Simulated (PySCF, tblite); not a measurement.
**C3H5BrClO2Si radical: geometry, infrared bands and EPR parameters**

Wanted: the infrared bands and EPR parameters of C3H5BrClO2Si radical (`Cl[C@@H]1[CH]O[Si@@H](Br)OC1`), by calculation.

Computed with tblite 0.8.0 and PySCF 2.14.0, with density-fitted response routines of our own, on a single molecule in the gas phase. Atoms are numbered from 0 throughout.

### 1 The molecule as given

13 atoms, charge 0, multiplicity 2; geometry from: force field or distance geometry start.

Bonds of the start (Å): Cl0–C1 1.78, C1–C2 1.49, C2–O3 1.35, O3–Si4 1.72, Si4–Br5 2.24, Si4–O6 1.73, O6–C7 1.38, C7–C1 1.51, C1–H8 1.11, C2–H9 1.09, Si4–H10 1.46, C7–H11 1.11, C7–H12 1.11.

### 2 Relaxing the molecule with GFN2-xTB

The job: settings as JSON, then the geometry in Å.

```
{"job": {"kind": "relax", "xc": "GFN2-xTB", "basis": "xTB"}, "charge": 0, "multiplicity": 2}
Cl    -2.729500    -0.028000     0.572900
C     -1.188200    -0.236300    -0.291900
C     -0.402100    -1.277300     0.430800
O      0.853900    -1.527300    -0.008700
Si     1.717800    -0.047600     0.164600
Br     3.816300    -0.182900    -0.605600
O      0.791600     1.094700    -0.748100
C     -0.521500     1.113600    -0.328700
H     -1.382100    -0.553000    -1.333100
H     -0.944900    -2.044900     0.973500
H      1.634300     0.335700     1.566000
H     -0.554100     1.636900     0.648300
H     -1.095900     1.716900    -1.057700
```

Launch:

```sh
$ OMP_NUM_THREADS=1 python probes_run.py task.json out
```

One launch serves the whole session: the jobs run in the order shown.

The log of the run:

```text
step      E/eV     max force
  0    -749.03006    2.834
  1    -749.23496    1.308
  2    -749.33894    0.878
  3    -749.37565    0.567
  4    -749.41894    0.503
  5    -749.43584    0.571
  6    -749.48388    0.594
  7    -749.49977    0.387
  8    -749.51830    0.491
  9    -749.53788    0.525
 10    -749.55877    0.405
 11    -749.57780    0.360
 12    -749.59661    0.357
 13    -749.61352    0.428
 14    -749.63026    0.448
 15    -749.64496    0.266
 16    -749.65486    0.274
 17    -749.66353    0.297
 18    -749.67212    0.283
 19    -749.67985    0.266
 20    -749.68501    0.415
 21    -749.69227    0.239
 22    -749.69990    0.229
 23    -749.71187    0.239
 24    -749.71982    0.293
 25    -749.72924    0.283
 26    -749.73816    0.241
 27    -749.74696    0.221
 28    -749.75439    0.225
 29    -749.75934    0.304
 30    -749.76374    0.285
 31    -749.76907    0.176
 32    -749.77321    0.113
 33    -749.77507    0.098
 34    -749.77661    0.103
 35    -749.77784    0.089
 36    -749.77903    0.104
 37    -749.78038    0.102
 38    -749.78181    0.105
 39    -749.78282    0.129
 40    -749.78372    0.119
 41    -749.78466    0.104
 42    -749.78555    0.093
 43    -749.78632    0.080
 44    -749.78699    0.067
 45    -749.78761    0.072
 46    -749.78816    0.068
 47    -749.78863    0.061
 48    -749.78912    0.061
 49    -749.78976    0.083
 50    -749.79060    0.098
 51    -749.79150    0.078
 52    -749.79223    0.066
 53    -749.79273    0.056
 54    -749.79310    0.065
 55    -749.79343    0.054
 56    -749.79372    0.037
 57    -749.79394    0.038
 58    -749.79415    0.047
 59    -749.79445    0.060
 60    -749.79491    0.060
 61    -749.79554    0.071
 62    -749.79625    0.064
 63    -749.79693    0.069
 64    -749.79766    0.083
 65    -749.79868    0.107
 66    -749.80007    0.128
 67    -749.80154    0.101
 68    -749.80274    0.090
 69    -749.80364    0.100
 70    -749.80443    0.092
 71    -749.80527    0.095
 72    -749.80605    0.109
 73    -749.80674    0.125
 74    -749.80754    0.125
 75    -749.81058    0.132
 76    -749.81422    0.147
 77    -749.81772    0.155
 78    -749.81987    0.112
 79    -749.82006    0.217
 80    -749.82312    0.118
 81    -749.82552    0.090
 82    -749.83633    0.251
 83    -749.83862    0.466
 84    -749.84665    0.240
 85    -749.85298    0.295
 86    -749.85933    0.588
 87    -749.87339    0.409
 88    -749.89978    0.336
 89    -749.92469    0.419
 90    -749.94400    0.462
 91    -749.94967    0.349
 92    -749.96252    0.389
 93    -749.97094    0.346
 94    -749.97790    0.209
 95    -749.98924    0.259
 96    -749.99415    0.281
 97    -749.99774    0.160
 98    -750.00093    0.143
 99    -750.00253    0.251
100    -750.00575    0.115
101    -750.00730    0.101
102    -750.00847    0.142
103    -750.00956    0.099
104    -750.01025    0.078
105    -750.01074    0.067
106    -750.01111    0.040
107    -750.01125    0.023
108    -750.01131    0.015
109    -750.01135    0.014
110    -750.01138    0.019
111    -750.01142    0.021
112    -750.01146    0.016
113    -750.01150    0.015
114    -750.01154    0.015
115    -750.01157    0.014
116    -750.01159    0.012
117    -750.01162    0.010
118    -750.01164    0.010
119    -750.01165    0.011
120    -750.01167    0.008
```

Along the way: (not every step is listed)

```csv
step,energy from step 0 (eV),largest force (eV/Å)
0,0.0000,2.8336
1,-0.2049,1.3079
2,-0.3089,0.8785
3,-0.3456,0.5674
4,-0.3889,0.5034
5,-0.4058,0.5708
6,-0.4538,0.5941
7,-0.4697,0.3868
8,-0.4882,0.4907
18,-0.6421,0.2825
28,-0.7243,0.2250
38,-0.7517,0.1049
48,-0.7591,0.0614
58,-0.7641,0.0471
68,-0.7727,0.0903
78,-0.7898,0.1119
88,-0.8697,0.3363
98,-0.9709,0.1429
108,-0.9812,0.0146
115,-0.9815,0.0139
116,-0.9815,0.0116
117,-0.9816,0.0103
118,-0.9816,0.0105
119,-0.9816,0.0114
120,-0.9816,0.0081
```

Close pairs (by a distance rule), those that changed most:

```csv
bond,before (Å),after (Å),change (Å)
Cl0–C1,1.780,1.960,+0.180
Si4–O6,1.731,1.614,-0.117
O3–Si4,1.722,1.646,-0.076
C1–C2,1.491,1.423,-0.068
Si4–Br5,2.239,2.174,-0.066
C2–O3,1.354,1.333,-0.021
C1–H8,1.105,1.085,-0.020
O6–C7,1.379,1.397,+0.019
```

The final coordinates are the input of the step that follows.

### 3 Infrared spectrum with GFN2-xTB

The job: settings as JSON, then the geometry in Å.

```
{"job": {"kind": "ir", "xc": "GFN2-xTB", "basis": "xTB"}, "charge": 0, "multiplicity": 2}
Cl    -1.534846     0.195748     1.753459
C     -1.212501    -0.197201    -0.139330
C     -0.435547    -1.388491    -0.182220
O      0.857868    -1.370809     0.139255
Si     1.587394     0.049415     0.539603
Br     3.567215    -0.069784    -0.350391
O      0.784749     1.217235    -0.232894
C     -0.538168     1.061343    -0.655415
H     -2.218727    -0.309007    -0.529516
H     -0.869573    -2.373020    -0.244675
H      1.641698     0.211742     1.971914
H     -1.096046     1.946525    -0.334079
H     -0.537902     1.026790    -1.753440
```

The log of the run:

```text
mode    cm-1     km/mol
  1      58.7      7.78
  2      92.6      5.54
  3     103.6      4.89
  4     131.7      5.01
  5     218.4      6.46
  6     265.2      0.90
  7     308.0     78.54
  8     329.4     14.18
  9     378.9     31.79
 10     461.5      7.07
 11     501.8     40.44
 12     584.4     32.35
 13     633.0     46.32
 14     719.4    235.49
 15     749.6    226.74
 16     807.8     89.89
 17     812.0     77.29
 18     914.2     61.80
 19     981.0      4.37
 20    1043.8     26.35
 21    1083.6      7.40
 22    1158.7    140.59
 23    1208.2      7.05
 24    1233.4     47.14
 25    1285.6     36.00
 26    1318.4     23.67
 27    1398.6    110.22
 28    1461.5     11.51
 29    2443.1    146.20
 30    2900.7     25.61
 31    2949.9     20.56
 32    3035.0      2.75
 33    3091.8      9.71
```

Hardware: 1 thread of Arm Neoverse V1, shared host.

Which atoms move in the most intense modes:

```csv
cm⁻¹,km/mol,atoms
308,78.5,"C1 51 %, Cl0 26 %"
719,235.5,H10 81 %
750,226.7,"Si4 40 %, O3 33 %, C2 10 %"
808,89.9,"O6 38 %, Si4 25 %, C1 18 %"
812,77.3,"C1 23 %, C7 21 %, O3 18 %, Si4 12 %"
1159,140.6,"C7 41 %, O6 37 %, H8 10 %"
1399,110.2,"C2 52 %, C1 20 %, O3 10 %"
2443,146.2,H10 97 %
```

### 4 EPR parameters: B3LYP/def2-TZVP-core+pcH-1

The job, as its differences from that of step 3:

```diff
@@ -1,2 +1,2 @@
-{"job": {"kind": "ir", "xc": "GFN2-xTB", "basis": "xTB"}, "charge": 0, "multiplicity": 2}
+{"job": {"kind": "epr", "basis": "pcH-1"}, "charge": 0, "multiplicity": 2}
 Cl    -1.534846     0.195748     1.753459
```

Method: UKS B3LYP, def2-TZVP-core on Br, pcH-1 on C Cl H O Si, non-relativistic, mean-field spin-orbit, GIAO.

The log of the run:

```text
UKS, coarse grid
  cycle   1  E = -3591.57194799  |g| = 1.70e+00
  cycle   2  E = -3591.28747172  |g| = 1.24e+00
  cycle   3  E = -3591.57537440  |g| = 7.52e-01
  cycle   4  E = -3591.76120654  |g| = 9.36e-02
  cycle   5  E = -3591.76286264  |g| = 3.75e-02
  cycle   6  E = -3591.76341178  |g| = 1.42e-02
  cycle   7  E = -3591.76347690  |g| = 4.27e-03
  cycle   8  E = -3591.76348653  |g| = 1.50e-03
  cycle   9  E = -3591.76348647  |g| = 7.31e-04
UKS, final grid
  cycle   1  E = -3591.76348704  |g| = 8.34e-04
  cycle   2  E = -3591.76348674  |g| = 1.28e-03
  cycle   3  E = -3591.76348730  |g| = 1.45e-04
  cycle   4  E = -3591.76348731  |g| = 5.01e-05
  cycle   5  E = -3591.76348731  |g| = 2.40e-05
E = -3591.76348731 Eh   <S^2> = 0.7551 (exact 0.7500)
g shifts (ppm)      1          2          3
  rmc          -226       -226       -226
  gc             -3         27         29
  oz_so          18       2751       3908
  total        -211       2552       3710
hyperfine (MHz)  atom isotope    a_iso     a_fc   dipolar eigenvalues
    0  35Cl      55.90      54.60    -38.67    -37.21     75.88
    1   13C      34.69      34.80     -2.48     -0.13      2.61
    2   13C      74.95      74.97    -65.66    -64.84    130.50
    3   17O     -17.32     -17.33    -52.29     25.60     26.69
    4  29Si       4.53       4.53     -1.73      0.72      1.01
    5  79Br       6.90       6.91     -2.58     -1.65      4.23
    6   17O       0.35       0.36     -1.23      0.52      0.71
    7   13C      16.00      16.01     -1.92     -1.35      3.28
    8    1H       1.59       1.62     -6.74     -2.18      8.92
    9    1H     -45.47     -45.49    -29.89     -2.13     32.03
   10    1H       8.63       8.64     -1.92     -1.41      3.33
   11    1H      12.82      12.81     -2.12     -0.96      3.07
   12    1H       0.20       0.20     -3.43     -2.11      5.54
```

Run time: 4.5 min. Hardware: 1 thread of Arm Neoverse V1, shared host; peak memory 1.6 GiB.

Principal g values 2.00211, 2.00487, 2.00603; g(iso) = 2.00434, against 2.00232 for a free electron.

Hyperfine couplings, nucleus by nucleus at this fixed geometry (no averaging over rotations):

```csv
nuclei,isotope,a(iso) (MHz),"a(iso) (G, at g = 2.0023)",largest dipolar term (MHz)
C2,13C,75.0,26.7,130.5
Cl0,35Cl,55.9,19.9,75.9
H9,1H,-45.5,-16.2,32.0
C1,13C,34.7,12.4,2.6
O3,17O,-17.3,-6.2,-52.3
C7,13C,16.0,5.7,3.3
H11,1H,12.8,4.6,3.1
H10,1H,8.6,3.1,3.3
Br5,79Br,6.9,2.5,4.2
Si4,29Si,4.5,1.6,-1.7
H8,1H,1.6,0.6,8.9
O6,17O,0.4,0.1,-1.2
H12,1H,0.2,0.1,5.5
```

Mulliken spin populations:

Cl0 0.20; C1 -0.02; C2 0.73; O3 0.11; Si4 0.00; Br5 0.00; O6 0.00; C7 0.00; H8 0.00; H9 -0.03; H10 0.01; H11 0.01; H12 0.00

In first order the couplings over 0.8 MHz of 35Cl, 1H, 79Br give 256 distinct lines over 91.7 G.

Orbitals, density, ELF and potential are computed afterwards from the orbital file.

ELF in a plane through or near 6 of the atoms.

Values, 10 rows by 14 columns:
```
0.00 0.00 0.00 0.00 0.00 0.00 0.00 0.00 0.00 0.00 0.00 0.00 0.00 0.00
0.00 0.00 0.00 0.00 0.00 0.00 0.00 0.00 0.00 0.00 0.00 0.00 0.00 0.00
0.00 0.00 0.01 0.02 0.00 0.09 0.17 0.01 0.43 0.20 0.00 0.00 0.00 0.00
0.00 0.06 0.50 0.64 0.03 0.63 0.87 0.33 0.85 0.46 0.00 0.00 0.00 0.00
0.01 0.39 0.85 0.69 0.65 0.50 0.78 0.46 0.64 0.12 0.16 0.00 0.00 0.00
0.01 0.43 0.85 0.55 0.74 0.09 0.28 0.28 0.14 0.99 0.99 0.04 0.00 0.00
0.00 0.10 0.58 0.61 0.06 0.77 0.41 0.15 0.62 0.28 0.63 0.00 0.00 0.00
0.00 0.00 0.01 0.03 0.02 0.71 0.51 0.69 0.98 0.14 0.00 0.00 0.00 0.00
0.00 0.00 0.00 0.00 0.00 0.01 0.00 0.28 0.84 0.08 0.00 0.00 0.00 0.00
0.00 0.00 0.00 0.00 0.00 0.00 0.00 0.00 0.00 0.00 0.00 0.00 0.00 0.00
```
The map spans 12.1 Å across and 9.8 Å up, centred on the molecule. Atoms in the plane (x, y in Å): C1 (1.2, -0.2), C2 (0.4, -1.3), O3 (-0.9, -1.3), O6 (-0.7, 1.3), C7 (0.7, 1.2), H8 (2.3, -0.3).

On the surface of density 0.002 e/bohr³ the electrostatic potential runs from -0.86 V near O6 to 1.54 V near H8.

The spin density lies nearest to C2 50 %; Cl0 19 %; O3 14 %; H9 7 %.

### 5 Results

| quantity | value |
| --- | --- |
| strongest single infrared mode (GFN2-xTB) | 719 cm⁻¹, 235 km/mol |
| zero-point energy (GFN2-xTB) | 49.6 kcal/mol |
| g(iso) (B3LYP) | 2.00434 |
| ⟨S²⟩ | 0.755 (exact 0.75) |
| largest a(iso) | 13C on C2, 75.0 MHz |
| potential on the surface of density 0.002 e/bohr³, 1st and 99th percentile | -0.86 V and 1.54 V |

What this shows: Over 120 steps the energy fell by 0.982 eV; of the close pairs, Cl0–C1 changed most, 1.780 to 1.960 Å. All 33 modes are real, so the xTB geometry is a minimum. The strongest single mode, at 719 cm⁻¹, moves mainly H10. GFN2-xTB is a fitted tight-binding method: band positions and strengths are rough. Its intensities can rank the bands wrongly. Most of the unpaired spin sits on C2 (0.73 e). The isotropic g lies 2.0 ppt above the free-electron value. The hyperfine terms hold no scalar relativity, which the heavier nuclei need. The conformer search found further structures of the same energy, which may be mirror or relabelled copies of this one.
